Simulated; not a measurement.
# Sr3P2 (element-swapped structure): how the settings move a single-point run

Aim: see which settings change the result for Sr3P2 (element-swapped structure), by how much, and at what cost.

Computed with an electronic-structure code (reference: DFT r2SCAN, plane waves, PAW, scalar-relativistic, no spin polarisation, unless a step's input says otherwise).

## Step 1: Starting point

It takes space group P1 (No. 1, triclinic). Conventional cell: a = 5.043 Å, b = 5.045 Å, c = 5.099 Å, α = 92.27°, β = 90.93°, γ = 90.43°. Sr (site symmetry 1) is surrounded by 2 P at 2.45 to 2.60 Å. Sr (site symmetry 1) is surrounded by 6 P at 2.48 to 3.69 Å and 8 Sr at 3.50 to 3.65 Å. Sr (site symmetry 1) is surrounded by 6 P at 2.47 to 3.58 Å and 5 Sr at 3.47 to 3.58 Å. P (site symmetry 1) has 6 Sr at 2.45 to 2.63 Å as nearest neighbours. Around P (site symmetry 1) lie 12 Sr at 3.49 to 3.69 Å.

As a file:

```xyz
5
Lattice="5.0441 0.0192 0.1005 0.0192 5.0429 -0.0412 0.1005 -0.0412 5.0981" Properties=species:S:1:pos:R:3 pbc="T T T"
Sr    0.1120    2.4685    2.5328
Sr    2.5957    0.0089    2.6202
Sr    2.5541    2.5195    0.0662
P     2.5600    2.4902    2.5401
P     0.1390    4.9996    5.0376
```

## Step 2: The reference run

input.yaml reads:

```yaml
crystal:
  lattice:
    - [5.04412895, 0.01919575, 0.1005005]
    - [0.01919575, 5.0428639, -0.04124907]
    - [0.1005005, -0.04124907, 5.09813504]
  atoms:
    - { symbol: Sr, position: [0.010349, 0.493558, 0.500596] }
    - { symbol: Sr, position: [0.504537, 0.003977, 0.504031] }
    - { symbol: Sr, position: [0.504313, 0.497749, 0.007066] }
    - { symbol: P, position: [0.495813, 0.495939, 0.492472] }
    - { symbol: P, position: [0.003911, 0.999562, 0.996136] }
kpoints:
  mp_grid: { grid: [4, 4, 4], shift: [0.0, 0.0, 0.5] }
magnetization:
  spin_polarized: false
scf:
  occupations: { method: gaussian, width: 0.1242 }
hamiltonian:
  pseudopotentials: { kind: paw }
  xc: r2scan
basis:
  ecutwfc: 500
output:
  forces: true
  stress: true
  eigenvalues: true
```

Launch:

```
> dft run input.yaml --threads 1 --pin off --max-ram 2560MiB --backend cpu --events-out ev --progress --plain --runs-dir out
```

The program printed, shortened:

```text
Warning: RAYON_NUM_THREADS=1 ignored (pool sized by the plan → 1); use --threads N
[...]
Pseudopotentials: kind: paw
Pseudopotential: Sr, paw, valence charge 10, recommended cutoff 500 eV (meta_gga), Sr.paw
Pseudopotential: P, paw, valence charge 5, recommended cutoff 500 eV (meta_gga), P.paw
Functional definition: r2SCAN
[...]
Crystal: 5 atoms, lattice volume = 129.619 Å³
Basis set: ecut = 500 eV, 3277 PW (Γ), exchange–correlation on 160×160×160 points (64 copies of the dense FFT grid, shifted against one another)
Bands: 25, of which v1, the nominal top of the filled ones, is band 20 counted from 1 (19 counted from 0)
Symmetry: 1 space group operations
Space group: P1 (ITA 1), of the structure as read, at distance tolerance 5.1e-5 Å
k-points: 32 of 64 (time reversal used)
[...]
SCF iter   1: F=—  HF=-12184.807306 eV  |F-HF|=—  |Δ(HF+E_count)|=         —  Δρ=4.09e-3  dr2=2.92e-2  dr2_τ=8.17e-2  ethr=1.77e-3  ⟨swp⟩=9.8  Hψ=5423  notcnv=0
[...]
SCF iter   7: F=-12185.048507 eV  HF=-12185.048507 eV  |F-HF|=2.70e-9  |Δ(HF+E_count)|=   1.30e-8  Δρ=2.26e-6  dr2=6.96e-9  dr2_τ=2.65e-10  ethr=2.50e-10  ⟨swp⟩=13.7  Hψ=4715  notcnv=0
[...]
SCF converged after 7 iterations
Free energy (F): -12185.048507 eV
[...]
E sigma→0 (E₀):  -12185.048507 eV
Entropy (-TS):   -0.000000 eV (-0.000 meV/atom)
Fermi energy:    9.004152 eV
[...]
--- Forces (eV/Å), atoms counted from 1 ---
  atom   1  Sr    -1.64511001     0.06899645     0.22960204
  atom   2  Sr     0.28032567    -1.01526627     0.30669679
  atom   3  Sr     0.18006760     0.12834222    -1.49833556
  atom   4  P      1.21800907     0.79700834     0.98428373
  atom   5  P     -0.03328397     0.02092668    -0.02223650
[...]
--- Stress (GPa, compression-positive) ---
       22.354698      -0.154775      -0.603728
       -0.154775      21.849183       0.108427
       -0.603728       0.108427      19.952689
  P = ⅓ Tr σ = 21.3855 GPa (213.855 kbar)
--- Band table (eV; the first three rows and the last of 32) ---
  k-point 0: bands = ["-27.5418", "-27.3845", "-27.3699", "-9.6799", "-9.6096", "-9.5165", "-8.9481", "-8.8965", "-8.8514", "-8.7840", "-8.7472", "-8.7262", "-2.0655", "-0.5334", "7.2211", "7.6203", "7.6290", "8.1993", "8.5214", "8.6116", "9.3966", "9.6745", "9.8045", "9.9123", "9.9531"]
[...]
```

Wall time 12 s (1 thread of an x86-64 CPU, shared host); peak memory 0.66 GiB.

## Step 3: Changing settings: n_extra_bands 8

input.yaml: that of step 2 with these lines changed.

```diff
@@ -17,2 +17,3 @@
   occupations: { method: gaussian, width: 0.1242 }
+  n_extra_bands: 8
 hamiltonian:
```

Launch:

```
> dft run input.yaml --threads 1 --pin off --max-ram 2560MiB --backend cpu --events-out ev --progress --plain --runs-dir out
```

The program printed, shortened:

```text
Warning: RAYON_NUM_THREADS=1 ignored (pool sized by the plan → 1); use --threads N
scf.n_extra_bands = 8 over 20 filled bands (N_el = 40.0): the run solves 28 bands
[...]
[... 4 set-up lines as earlier in the session ...]
[...]
Crystal: 5 atoms, lattice volume = 129.619 Å³
Basis set: ecut = 500 eV, 3277 PW (Γ), exchange–correlation on 160×160×160 points (64 copies of the dense FFT grid, shifted against one another)
Bands: 28, of which v1, the nominal top of the filled ones, is band 20 counted from 1 (19 counted from 0)
[... 2 set-up lines as earlier in the session ...]
k-points: 32 of 64 (time reversal used)
[...]
SCF iter   7: F=-12185.048507 eV  HF=-12185.048507 eV  |F-HF|=4.28e-9  |Δ(HF+E_count)|=   1.19e-8  Δρ=2.18e-6  dr2=5.48e-9  dr2_τ=3.22e-10  ethr=2.50e-10  ⟨swp⟩=14.5  Hψ=5695  notcnv=0
[...]
SCF converged after 7 iterations
Free energy (F): -12185.048507 eV
[...]
E sigma→0 (E₀):  -12185.048507 eV
Entropy (-TS):   -0.000000 eV (-0.000 meV/atom)
Fermi energy:    9.004165 eV
[...]
--- Forces (eV/Å), atoms counted from 1 ---
  atom   1  Sr    -1.64511961     0.06899840     0.22960958
  atom   2  Sr     0.28033125    -1.01527199     0.30670474
  atom   3  Sr     0.18007363     0.12834506    -1.49834771
  atom   4  P      1.21801790     0.79701327     0.98429398
  atom   5  P     -0.03328394     0.02092629    -0.02223660
[...]
--- Stress (GPa, compression-positive) ---
       22.354714      -0.154775      -0.603726
       -0.154775      21.849198       0.108424
       -0.603726       0.108424      19.952707
  P = ⅓ Tr σ = 21.3855 GPa (213.855 kbar)
--- Band table (eV; the first three rows and the last of 32) ---
[... band rows left out ...]
[...]
```

It took 14 s on 1 thread of an x86-64 CPU, shared host; peak memory 0.67 GiB.

With the changed band count the energy agrees within 0.5 meV/atom.

## Step 4: Variant: dispersion d4

input.yaml: that of step 2 with these lines changed.

```diff
@@ -20,2 +20,3 @@
   xc: r2scan
+  dispersion: d4
 basis:
@@ -26 +27,5 @@
   eigenvalues: true
+  write_density: true
+  write_potential: true
+  elf: true
+  volumetric_format: npy
```

Launch:

```
> dft run input.yaml --threads 1 --pin off --max-ram 2560MiB --backend cpu --events-out ev --progress --plain --runs-dir out
```

The program printed, shortened:

```text
Warning: RAYON_NUM_THREADS=1 ignored (pool sized by the plan → 1); use --threads N
[...]
[... 4 set-up lines as earlier in the session ...]
[...]
Crystal: 5 atoms, lattice volume = 129.619 Å³
Basis set: ecut = 500 eV, 3277 PW (Γ), exchange–correlation on 160×160×160 points (64 copies of the dense FFT grid, shifted against one another)
Bands: 25, of which v1, the nominal top of the filled ones, is band 20 counted from 1 (19 counted from 0)
[... 2 set-up lines as earlier in the session ...]
k-points: 32 of 64 (time reversal used)
[...]
SCF iter   1: F=—  HF=-12185.210169 eV  |F-HF|=—  |Δ(HF+E_count)|=         —  Δρ=4.09e-3  dr2=2.92e-2  dr2_τ=8.17e-2  ethr=1.77e-3  ⟨swp⟩=9.8  Hψ=5423  notcnv=0
[...]
SCF iter   7: F=-12185.451370 eV  HF=-12185.451370 eV  |F-HF|=2.70e-9  |Δ(HF+E_count)|=   1.30e-8  Δρ=2.26e-6  dr2=6.96e-9  dr2_τ=2.66e-10  ethr=2.50e-10  ⟨swp⟩=19.6  Hψ=7659  notcnv=0
[...]
SCF converged after 7 iterations
Free energy (F): -12185.451370 eV
[...]
E sigma→0 (E₀):  -12185.451370 eV
Entropy (-TS):   -0.000000 eV (-0.000 meV/atom)
Fermi energy:    9.004152 eV
[...]
--- Forces (eV/Å), atoms counted from 1 ---
  atom   1  Sr    -1.64484753     0.06899003     0.22961755
  atom   2  Sr     0.28026451    -1.01514121     0.30669161
  atom   3  Sr     0.18005639     0.12831201    -1.49804519
  atom   4  P      1.21809182     0.79699152     0.98425087
  atom   5  P     -0.03355780     0.02085474    -0.02250581
[...]
--- Stress (GPa, compression-positive) ---
       21.866690      -0.155170      -0.605634
       -0.155170      21.361273       0.109271
       -0.605634       0.109271      19.464629
  P = ⅓ Tr σ = 20.8975 GPa (208.975 kbar)
--- Band table (eV; the first three rows and the last of 32) ---
[... band rows left out ...]
[...]
```

Wall time 16 s (1 thread of an x86-64 CPU, shared host); peak memory 0.65 GiB.

The energy moves by -80.6 meV/atom, nearly all of it the dispersion term itself (-80.6 meV/atom); that offset belongs to the model and is no gain or loss of stability; the pressure goes from 21.4 to 20.9 GPa.

## Step 5: Again, with symmetry.detect false, occupations.method tetrahedron_uncorrected, pseudopotentials.kind nc, pseudopotentials.accuracy standard, width left out

input.yaml: that of step 2 with these lines changed.

```diff
@@ -11,2 +11,3 @@
     - { symbol: P, position: [0.003911, 0.999562, 0.996136] }
+  symmetry: { detect: false }
 kpoints:
@@ -16,5 +17,5 @@
 scf:
-  occupations: { method: gaussian, width: 0.1242 }
+  occupations: { method: tetrahedron_uncorrected }
 hamiltonian:
-  pseudopotentials: { kind: paw }
+  pseudopotentials: { kind: nc, accuracy: standard }
   xc: r2scan
@@ -26 +27,5 @@
   eigenvalues: true
+  write_density: true
+  write_potential: true
+  elf: true
+  volumetric_format: npy
```

Launch:

```
> dft run input.yaml --threads 1 --pin off --max-ram 2560MiB --backend cpu --events-out ev --progress --plain --runs-dir out
```

The program printed, shortened:

```text
Warning: basis.ecutwfc = 500 eV is below the records' recommended 925.187132 eV, and the density's cutoff is lower with it unless basis.ecutrho_ratio is high enough to keep the records' density cutoff: compare with a run at a higher cutoff
Warning: hamiltonian.xc reads the kinetic-energy density τ on the library's norm-conserving files, and those of Sr, P were made for PBE. This build holds files of Sr, P that were made for r²SCAN, which a deck under this functional can read where it names no table [...]
Warning: RAYON_NUM_THREADS=1 ignored (pool sized by the plan → 1); use --threads N
band count auto-derived: 26 (N_el = 40.0; filled up to band 20; 25 by the electrons, moments and atoms)
[...]
Pseudopotentials: kind: nc
Pseudopotential: Sr, nc, valence charge 10, recommended cutoff 925.187132 eV (normal), Sr.nc.paw (PseudoDojo's, or run here from an input of PseudoDojo's; its table is named by hamiltonian.pseudopotentials.accuracy)
Pseudopotential: P, nc, valence charge 5, recommended cutoff 598.650497 eV (normal), P.nc.paw (PseudoDojo's, or run here from an input of PseudoDojo's; its table is named by hamiltonian.pseudopotentials.accuracy)
[...]
Bands: 26, of which v1, the nominal top of the filled ones, is band 20 counted from 1 (19 counted from 0)
[... 1 set-up line as earlier in the session ...]
k-points: 32 of 64 (time reversal used)
[...]
SCF iter   1: F=—  HF=-3217.270873 eV  |F-HF|=—  |Δ(HF+E_count)|=         —  Δρ=4.06e-2  dr2=6.52e0  dr2_τ=2.31e-1  ethr=3.10e-3  ⟨swp⟩=9.4  Hψ=5590  notcnv=0
[...]
SCF iter   8: F=-3216.060717 eV  HF=-3216.060717 eV  |F-HF|=1.32e-8  |Δ(HF+E_count)|=   1.51e-6  Δρ=5.17e-6  dr2=5.96e-8  dr2_τ=2.37e-9  ethr=2.50e-10  ⟨swp⟩=15.1  Hψ=8113  notcnv=0
[...]
SCF converged after 8 iterations
Free energy (F): -3216.060717 eV
[...]
E sigma→0 (E₀):  -3216.060717 eV
Fermi energy:    8.633823 eV
[...]
--- Forces (eV/Å), atoms counted from 1 ---
  atom   1  Sr    -1.61318081     0.06647497     0.22524921
  atom   2  Sr     0.27199886    -0.99506646     0.29967821
  atom   3  Sr     0.17561229     0.12379131    -1.46945931
  atom   4  P      1.19875787     0.78176696     0.96948866
  atom   5  P     -0.03321536     0.02301929    -0.02496762
[...]
--- Stress (GPa, compression-positive) ---
       21.672978      -0.154034      -0.599292
       -0.154034      21.179837       0.110131
       -0.599292       0.110131      19.303019
  P = ⅓ Tr σ = 20.7186 GPa (207.186 kbar)
--- Band table (eV; the first three rows and the last of 32) ---
[... band rows left out ...]
[...]
```

It took 14 s on 1 thread of an x86-64 CPU, shared host; peak memory 0.55 GiB.

A change of potentials puts the total energy on another scale; the pressure goes from 21.4 to 20.7 GPa and the largest force goes from 1.76 to 1.73 eV/Å. The smearing changed too. 

## Step 6: All runs together

```
                                                                                                                                               run     ending                              energy change  pressure (GPa)  gap (eV)  force (eV/Å)  cycles  time
                                                                                                                                         reference  converged                                          0            21.4      0.79          1.76       7  12 s
                                                                                                                                1: n_extra_bands 8  converged                               0.0 meV/atom            21.4      0.79          1.76       7  14 s
                                                                                                                                  2: dispersion d4  converged  -80.6 meV/atom (with the dispersion term)            20.9      0.79          1.76       7  16 s
3: symmetry.detect false, occupations.method tetrahedron_uncorrected, pseudopotentials.kind nc, pseudopotentials.accuracy standard, width left out  converged                             not comparable            20.7      0.80          1.73       8  14 s
```

Times don't compare one to one where runs were asked for different outputs or read a saved state (see the inputs); cycles may leave out searches for a lower state.

Residual by cycle in the longest SCF loop of each run; runs are numbered as in the table. The quantity is the density residual dr2, in eV.

```
cycle  reference    run 1    run 2   run 3
    1     0.0292   0.0311   0.0292    6.52
    2    0.00864  0.00842  0.00864    1.49
    3     7.5e-4  0.00109   7.5e-4   0.107
    4     2.3e-5   2.2e-5   2.3e-5  0.0152
    5     4.1e-6   4.0e-6   4.1e-6  4.7e-4
    6     1.0e-7   1.2e-7   1.0e-7  3.9e-5
    7     7.0e-9   5.5e-9   7.0e-9  1.9e-6
    8          -        -        -  6.0e-8
```

**Reading.** «n_extra_bands 8» leaves the energy as it was. The pressure spans 20.9 to 21.4 GPa over the reference and the converged variants that are taken as comparable (the table has all). Run 3 ran under the cutoff that the potentials recommend, as the log warns, so basis error is mixed into its values, and swamps them where the cutoff is far short. The cell is not at rest: the sound run finds 21 GPa, so these are no properties of the crystal at its own volume. 

The reference has limits of its own: the structure is made up and not relaxed.

These are semilocal Kohn-Sham gaps, which aren't the measured quantity.
